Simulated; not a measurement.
Crystal: MoSe.

```xyz
2
Lattice="3.4707 0.0000 0.0000 -1.7353 3.0057 0.0000 0.0000 0.0000 4.3728" Properties=species:S:1:pos:R:3 pbc="T T T"
Mo    1.7353    1.0019    0.1113
Se    0.0000    2.0038    0.5179
```

The cell was built by a generator and needn't be a form met in nature.

```yaml
Program: an electronic-structure code
Task: relaxation of cell and atoms
Functional: RPBE
Dispersion: D3(BJ)
Potentials_or_basis: built-in PAW
Cutoff: "420 eV (not typed: the program's choice for these potentials)"
k_mesh: 9 × 9 × 6
Occupations: fermi-dirac, width 0.05 eV
Spin: no spin polarisation
```

At the start: volume 22.81 Å³/atom.

Q: How do energy, volume and symmetry change on relaxing?

A: It ends after 15 steps and the volume is 13.75 Å³/atom (-39.7 %); space group P-6m2 (No. 187, to 0.05 Å).

The path:
```csv
step,energy change (eV),largest force (eV/Å),volume (Å³)
1,0.0000,6.3012,45.62
2,-3.1454,4.0674,49.74
3,-4.3494,2.0732,49.08
4,-5.5232,1.1704,44.84
5,-5.7457,0.6367,39.89
6,-6.8727,0.9632,35.46
7,-7.7516,0.0942,30.99
8,-8.0071,0.0012,28.40
9,-8.0636,1.3426,26.52
10,-8.1439,0.1793,27.72
11,-8.1497,0.0046,27.53
12,-8.1498,0.0000,27.50
13,-8.1471,0.0000,27.50
14,-8.1471,0.0001,27.50
15,-8.1471,0.0001,27.50
```

Final structure:
```cif
data_structure
_symmetry_space_group_name_H-M 'P 1'
_symmetry_Int_Tables_number 1
_cell_length_a 2.9382
_cell_length_b 2.9382
_cell_length_c 3.6782
_cell_angle_alpha 90.000
_cell_angle_beta 90.000
_cell_angle_gamma 120.000
_cell_volume 27.50
loop_
_atom_site_label
_atom_site_type_symbol
_atom_site_fract_x
_atom_site_fract_y
_atom_site_fract_z
_atom_site_occupancy
Mo1 Mo 0.66667 0.33333 0.82194 1
Se1 Se 0.33333 0.66667 0.32194 1
```

Caveat: the volume moved by over 15 %; the plane-wave basis is chosen anew once the cell has moved, so the energies of steps on either side of that aren't comparable; the PAW data sets come from PBE, with cores solved anew for the run's functional, which leaves a small shift of forces and pressure.

The RPBE+D3(BJ) cell relaxation behind this (2 atoms in its input) took 88 s (wall time) on 2 threads of Intel Xeon at 2.5 GHz (Skylake/Cascade Lake), with a peak memory of 0.42 GiB. Launch command: `dft run input.yaml --threads 2 --pin off --max-ram 5632MiB --backend cpu --events-out ev --progress --plain --runs-dir out`. The host was shared, and the program was a development build.
